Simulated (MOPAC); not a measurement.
# MNDO run of CHClFNSi (SMILES FC1=N[SiH]1Cl)

What is the vertical ionisation energy of CHClFNSi at MNDO? 

Program for the calculation: MOPAC 23.2.5.

15 further runs of the same task are left out: 15 set aside as unsound or not needed.

## Step 1: The system as given

The species is CHClFNSi (6 atoms), meant as a singlet with charge 0. As SMILES, `FC1=N[SiH]1Cl`. Geometry: optimised at MNDO.

Bond lengths: F1–C2 1.298 Å, C2–N3 1.311 Å, C2–Si4 1.752 Å, N3–Si4 1.770 Å, Si4–Cl5 2.083 Å, Si4–H6 1.367 Å. Angles: F1–C2–N3 127.5°, F1–C2–Si4 163.6°, N3–C2–Si4 68.9°, C2–N3–Si4 67.4°, C2–Si4–N3 43.7°, C2–Si4–Cl5 118.8°, N3–Si4–Cl5 117.0°, C2–Si4–H6 127.5°, N3–Si4–H6 122.8°, Cl5–Si4–H6 110.9°.

## Step 2: Vibrational wavenumbers at MNDO

File job.mop:

```
MNDO THERMO FORCE SINGLET AUX(PRECISION=6) T=10M THREADS=1
MNDO frequencies
FC1=N[SiH]1Cl
F      0.143118 +1    -2.257760 +1    -0.673577 +1
C      0.191163 +1    -1.039033 +1    -0.230566 +1
N      1.249520 +1    -0.374474 +1     0.166434 +1
Si    -0.236625 +1     0.578423 +1     0.290333 +1
Cl    -0.539430 +1     2.049167 +1    -1.152723 +1
H     -0.781231 +1     0.949789 +1     1.487484 +1
```

Command:

```console
$ mopac job.mop
```

job.out:

```text
MOPAC v23.2.5
MNDO CALCULATION RESULTS
[...]
           Empirical Formula: C H N F Si Cl  =     6 atoms
      MOLECULAR POINT GROUP   :   C1
[...]
 DIPOLE           X         Y         Z       TOTAL
 POINT-CHG.     2.161    -2.332    -2.703     4.173
 HYBRID        -0.775     0.006     0.154     0.790
 SUM            1.386    -2.326    -2.548     3.718
          GRADIENT NORM =   0.00719
[...]
          ZERO POINT ENERGY      15.314 KCAL/MOL
[...]
 FREQUENCY           127.01         C 2 -- Si4         +29.6% (241.8%)      2.6%
[...]
 FREQUENCY           215.33         N 3 -- Si4         +23.6% (127.9%)      0.6%
[...]
 FREQUENCY           851.35         N 3 -- Si4         +38.8% ( 96.6%)     88.4%
[...]
 FREQUENCY          1529.30         C 2 -- N 3         +39.6% ( 80.3%)     61.7%
[...]
 FREQUENCY          2036.31         C 2 -- N 3         +37.7% ( 88.5%)     89.4%
[...]
 FREQUENCY          2396.42         Si4 -- H 6         +99.2% (100.0%)    100.0%
[...]
   TEMP. (K)   PARTITION FUNCTION   H.O.F.    ENTHALPY  HEAT CAPACITY ENTROPY
                                   KCAL/MOL   CAL/MOLE    CAL/K/MOL  CAL/K/MOL
 298.00  VIB.     0.5383D+01                  1489.4802    10.7546     8.3431
         ROT.     0.1822D+06                   888.2803     2.9808    27.0516
         INT.     0.9808D+06                  2377.7606    13.7354    35.3947
         TRA.     0.1109D+28                  1480.4672     4.9680    39.9880
         TOT.                      -38.286    3858.2277    18.7034    75.3827
 200.00  VIB.     0.2435D+01                   603.2744     7.1409     4.7850
         ROT.     0.1002D+06                   596.1613     2.9808    25.8629
[...]
           FORCE CONSTANT IN CARTESIAN COORDINATES (Millidynes/A)
    ATOM   CHEMICAL       X               Y               Z
   NUMBER   SYMBOL  FORCE CONSTANT  FORCE CONSTANT  FORCE CONSTANT
      1       F       13.726285        0.760445        0.340296
      2       C       19.938690        8.627622        1.427837
      3       N        6.230315       11.112181        0.291072
      4      Si        6.179686        4.079388        4.634179
      5      Cl        0.691024        0.367879        2.326936
      6       H        1.167264        0.537925        2.142619
[...]
 * JOB ENDED NORMALLY *
[...]
```

Wall time 0.08 s (1 thread of Arm Neoverse V2, shared host).

## Step 3: The doublet cation: the energy at MNDO

File run.mop:

```
MNDO DOUBLET CHARGE=1 DISP 1SCF AUX(PRECISION=9) THREADS=1


F      0.143118 +1    -2.257760 +1    -0.673577 +1
C      0.191163 +1    -1.039033 +1    -0.230566 +1
N      1.249520 +1    -0.374474 +1     0.166434 +1
Si    -0.236625 +1     0.578423 +1     0.290333 +1
Cl    -0.539430 +1     2.049167 +1    -1.152723 +1
H     -0.781231 +1     0.949789 +1     1.487484 +1
```

Command:

```console
$ mopac run.mop
```

run.out:

```text
MOPAC v23.2.5
MNDO CALCULATION RESULTS

 *  MNDO       - The MNDO Hamiltonian to be used
 *  DOUBLET    - SPIN STATE DEFINED AS A DOUBLET
 *
 *
 *
 *                 CHARGE ON SYSTEM = +1
 *
 *
 *
 *  1SCF       - DO 1 SCF AND THEN STOP
 *  THREADS=1  - MULTI-THREADING NOT USED
 *  AUX        - OUTPUT AUXILIARY INFORMATION
 *  DISP       - PRINT DISPERSION AND HYDROGEN BOND ENERGIES
MNDO DOUBLET CHARGE=1 DISP 1SCF AUX(PRECISION=9) THREADS=1

   ATOM   CHEMICAL          X               Y               Z
  NUMBER   SYMBOL      (ANGSTROMS)     (ANGSTROMS)     (ANGSTROMS)

     1       F          0.14311800  *  -2.25776000  *  -0.67357700  *
     2       C          0.19116300  *  -1.03903300  *  -0.23056600  *
     3       N          1.24952000  *  -0.37447400  *   0.16643400  *
     4      Si         -0.23662500  *   0.57842300  *   0.29033300  *
     5      Cl         -0.53943000  *   2.04916700  *  -1.15272300  *
     6       H         -0.78123100  *   0.94978900  *   1.48748400  *

          CARTESIAN COORDINATES

    NO.       ATOM           X           Y           Z

     1         F          0.1431     -2.2578     -0.6736
     2         C          0.1912     -1.0390     -0.2306
     3         N          1.2495     -0.3745      0.1664
     4        Si         -0.2366      0.5784      0.2903
     5        Cl         -0.5394      2.0492     -1.1527
     6         H         -0.7812      0.9498      1.4875

           Empirical Formula: C H N F Si Cl  =     6 atoms

      MOLECULAR POINT GROUP   :   C1

 DOUBLET STATE CALCULATION

          UHF CALCULATION, NO. OF ALPHA ELECTRONS =   14
                           NO. OF BETA  ELECTRONS =   13

 -------------------------------------------------------------------------------
 MNDO DOUBLET CHARGE=1 DISP 1SCF AUX(PRECISION=9) THREADS=1

     1SCF WAS SPECIFIED, SO BFGS WAS NOT USED
     SCF FIELD WAS ACHIEVED

                              MNDO CALCULATION

          FINAL HEAT OF FORMATION =        185.38533 KCAL/MOL =     775.65222 KJ/MOL

          TOTAL ENERGY            =     -29077.53791 KCAL/MOL = ELECTRONIC ENERGY + CORE-CORE REPULSION
          ENERGY OF ATOMS         =      29262.92324 KCAL/MOL
                              SUM =        185.38533 KCAL/MOL
          DISPERSION ENERGY       =          0.00000 KCAL/MOL
                              SUM =        185.38533 KCAL/MOL = FINAL HEAT OF FORMATION

          TOTAL ENERGY            =      -1260.92138 EV
          ELECTRONIC ENERGY       =      -2987.61037 EV
          CORE-CORE REPULSION     =       1726.68899 EV
          COSMO AREA              =        122.47 SQUARE ANGSTROMS
          COSMO VOLUME            =        111.25 CUBIC ANGSTROMS

          IONIZATION POTENTIAL    =         17.997104 EV
          ALPHA SOMO LUMO (EV)    =        -17.997 -7.028
          BETA  SOMO LUMO (EV)    =        -18.069 -9.074
          NO. OF ALPHA ELECTRONS  =         14
          NO. OF BETA  ELECTRONS  =         13
          MOLECULAR WEIGHT        =        109.5625         POINT GROUP:  C1

          MOLECULAR DIMENSIONS (Angstroms)

            Atom       Atom       Distance
           Cl     5    F     1     4.38692
            H     6    F     1     2.54336
            F     1    N     3     1.53398

          SCF CALCULATIONS        =          1

          WALL-CLOCK TIME         =      0.008 SECONDS
          COMPUTATION TIME        =      0.008 SECONDS

   ATOM   CHEMICAL          X               Y               Z
  NUMBER   SYMBOL      (ANGSTROMS)     (ANGSTROMS)     (ANGSTROMS)

     1       F          0.14311800  *  -2.25776000  *  -0.67357700  *
     2       C          0.19116300  *  -1.03903300  *  -0.23056600  *
     3       N          1.24952000  *  -0.37447400  *   0.16643400  *
     4      Si         -0.23662500  *   0.57842300  *   0.29033300  *
     5      Cl         -0.53943000  *   2.04916700  *  -1.15272300  *
     6       H         -0.78123100  *   0.94978900  *   1.48748400  *

                             CARTESIAN COORDINATES

   1    F        0.143118000    -2.257760000    -0.673577000
   2    C        0.191163000    -1.039033000    -0.230566000
   3    N        1.249520000    -0.374474000     0.166434000
   4   Si       -0.236625000     0.578423000     0.290333000
   5   Cl       -0.539430000     2.049167000    -1.152723000
   6    H       -0.781231000     0.949789000     1.487484000

           Empirical Formula: C H N F Si Cl  =     6 atoms

      MOLECULAR POINT GROUP   :   C1

          ALPHA EIGENVALUES
 -54.60552 -44.68518 -30.88340 -28.33799 -26.28831 -24.28179 -23.72716 -23.21959
 -20.93097 -20.39212 -18.86251 -18.78915 -18.16737 -17.99710  -7.02838  -6.60615
  -6.28693  -5.39118  -4.64225  -2.59767  -1.68360

           BETA EIGENVALUES
 -54.46428 -43.68784 -30.80963 -27.17267 -25.88976 -23.81449 -23.12125 -22.86027
 -20.18221 -20.01129 -18.32795 -18.30069 -18.06902  -9.07383  -6.76546  -6.31053
  -6.00684  -5.02906  -4.50310  -2.14497  -1.29485

              NET ATOMIC CHARGES AND DIPOLE CONTRIBUTIONS

  ATOM NO.   TYPE          CHARGE      No. of ELECS.   s-Pop       p-Pop
    1          F          -0.019471        7.0195     1.87281     5.14666
    2          C           0.044373        3.9556     1.33545     2.62017
    3          N          -0.229591        5.2296     1.78892     3.44067
    4         Si           1.686596        2.3134     1.03259     1.28081
    5         Cl          -0.312937        7.3129     1.98884     5.32409
    6          H          -0.168970        1.1690     1.16897
 DIPOLE           X         Y         Z       TOTAL
 POINT-CHG.    -1.645    -0.044     4.656     4.939
 HYBRID         0.691    -1.165    -0.411     1.416
 SUM           -0.954    -1.209     4.245     4.516

          ATOMIC ORBITAL ELECTRON POPULATIONS

     Atom    s        px        py        pz
    1  F   1.87281   1.94116   1.39414   1.81136
    2  C   1.33545   0.97985   0.85161   0.78871
    3  N   1.78892   0.90548   1.24297   1.29222
    4 Si   1.03259   0.32932   0.42075   0.53074
    5 Cl   1.98884   1.94710   1.66720   1.70979
    6  H   1.16897

                    (SZ)    =    0.500000
                    (S**2)  =    0.789999

          ATOMIC ORBITAL SPIN POPULATIONS

    Atom   Total    s     px     py     pz
         Atomic
    1  F  0.0225 -0.000  0.018  0.029 -0.025
    2  C  0.0052  0.029  0.118 -0.020 -0.122
    3  N  0.9201  0.041  0.582  0.146  0.152
    4 Si  0.0509 -0.005  0.054 -0.004  0.006
    5 Cl  0.0088  0.000  0.008  0.002 -0.001
    6  H -0.0075 -0.008

 *                    *
 * JOB ENDED NORMALLY *
 *                    *

 TOTAL JOB TIME:             0.01 SECONDS

 == MOPAC DONE ==
```

Wall time 0.02 s (1 thread of Arm Neoverse V2, shared host).

## Step 4: What came out

At MNDO:

| quantity | value |
| --- | --- |
| run 2, MNDO: heat of formation | -38.3 kcal/mol |
| run 2, MNDO: lowest harmonic wavenumber | 127 cm⁻¹ |
| run 2, MNDO: highest harmonic wavenumber | 2396 cm⁻¹ |
| run 2, MNDO: zero-point energy | 64.1 kJ/mol |
| doublet cation: total energy | -46.33801 Eh |
| doublet cation: HOMO energy (over α and β) | -18.00 eV |
| doublet cation: LUMO energy (over α and β) | -9.07 eV |
| doublet cation: heat of formation | 185.4 kcal/mol |
| doublet cation: ⟨S²⟩ | 0.790 |
| vertical ionisation energy (to the doublet cation) | 9.699 eV |

The vertical ionisation energy comes to 9.70 eV (936 kJ/mol). All 12 modes (run 2, MNDO) are real, so the shape is a minimum at this level.
